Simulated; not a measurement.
# Au8Cl7: the cost of one run

Method: DFT PBE+D3(BJ), scalar-relativistic, plane waves, PAW.

1 further run of the same task is left out (set aside as unsound or not needed).

## 1. The structure to begin with

Symmetry: Pmm2, No. 25, orthorhombic system. Conventional cell: a = 6.834 Å, b = 6.834 Å, c = 8.510 Å, α = 90.00°, β = 90.00°, γ = 90.00°. Around Au (site symmetry m) lie 1 Cl at 2.32 Å. Around Au (site symmetry m) lie 2 Cl at 2.32 Å. Around Cl (site symmetry mm2) lie 2 Au at 2.32 Å. Only part of the 11 independent sites is listed.

Structure file:

```xyz
15
Lattice="6.8345 0.0000 0.0000 0.0000 6.8345 0.0000 0.0000 0.0000 8.5096" Properties=species:S:1:pos:R:3 pbc="T T T"
Au    1.7086    3.4172    3.1911
Au    5.1258    0.0000    7.4459
Au    0.0000    5.1258    1.0637
Au    3.4172    1.7086    5.3185
Au    6.8345    1.7086    1.0637
Au    3.4172    5.1258    5.3185
Au    5.1258    3.4172    3.1911
Au    1.7086    0.0000    7.4459
Cl    0.0000    0.0000    5.8827
Cl    0.0000    0.0000    2.6269
Cl    3.4172    3.4172    6.8817
Cl    3.4172    6.8345    3.7553
Cl    0.0000    3.4172    8.0101
Cl    3.4172    0.0000    0.4995
Cl    6.8345    3.4172    4.7543
```

It goes back to an entry of the Materials Project, which need not be the stable form.

It is built from the cell relaxed beforehand with the same method (24.84 Å³/atom).

## 2. Setting up the jump

The supercell lacks one Cl atom, at fractional position (0.500, 0.500, 0.191), and holds 15 atoms. Atom 11 (Cl), 3.26 Å away, is to jump into the empty site. The cell is fixed.

## 3. Relaxing around the vacancy

input.yaml reads:

```yaml
crystal:
  lattice:
    - [6.8344577801, 0.0, 0.0]
    - [0.0, 6.8344577801, 0.0]
    - [0.0, 0.0, 8.509580083]
  atoms:
    - { symbol: Au, position: [0.25, 0.5, 0.375] }
    - { symbol: Au, position: [0.75, 0.0, 0.875] }
    - { symbol: Au, position: [0.0, 0.75, 0.125] }
    - { symbol: Au, position: [0.5, 0.25, 0.625] }
    - { symbol: Au, position: [1.0, 0.25, 0.125] }
    - { symbol: Au, position: [0.5, 0.75, 0.625] }
    - { symbol: Au, position: [0.75, 0.5, 0.375] }
    - { symbol: Au, position: [0.25, 0.0, 0.875] }
    - { symbol: Cl, position: [0.0, 0.0, 0.6912982206] }
    - { symbol: Cl, position: [0.0, 0.0, 0.3087017794] }
    - { symbol: Cl, position: [0.5, 0.5, 0.8087017794] }
    - { symbol: Cl, position: [0.5, 1.0, 0.4412982206] }
    - { symbol: Cl, position: [0.0, 0.5, 0.9412982206] }
    - { symbol: Cl, position: [0.5, 0.0, 0.0587017794] }
    - { symbol: Cl, position: [1.0, 0.5, 0.5587017794] }
basis:
  ecutwfc: 420
kpoints:
  mp_grid: { grid: [4, 4, 4] }
hamiltonian:
  xc: pbe
  dispersion: d3bj
scf:
  occupations: { method: gaussian, width: 0.05 }
output:
  forces: true
  stress: true
  eigenvalues: true
  write_density: true
  write_potential: true
  elf: true
  volumetric_format: npy
relax:
  adjacent_minimum: "off"
  f_tol: 0.02
  max_steps: 50
```

On the command line:

```
> dft run input.yaml --threads 4 --pin off --max-ram 9216MiB --backend cpu --events-out ev --progress --plain --runs-dir out
```

**Question.** How long does this run take on 4 threads of Arm Neoverse V1, shared host, and how much memory does it need?

About 4.7 min, with a peak of 1.7 GiB.
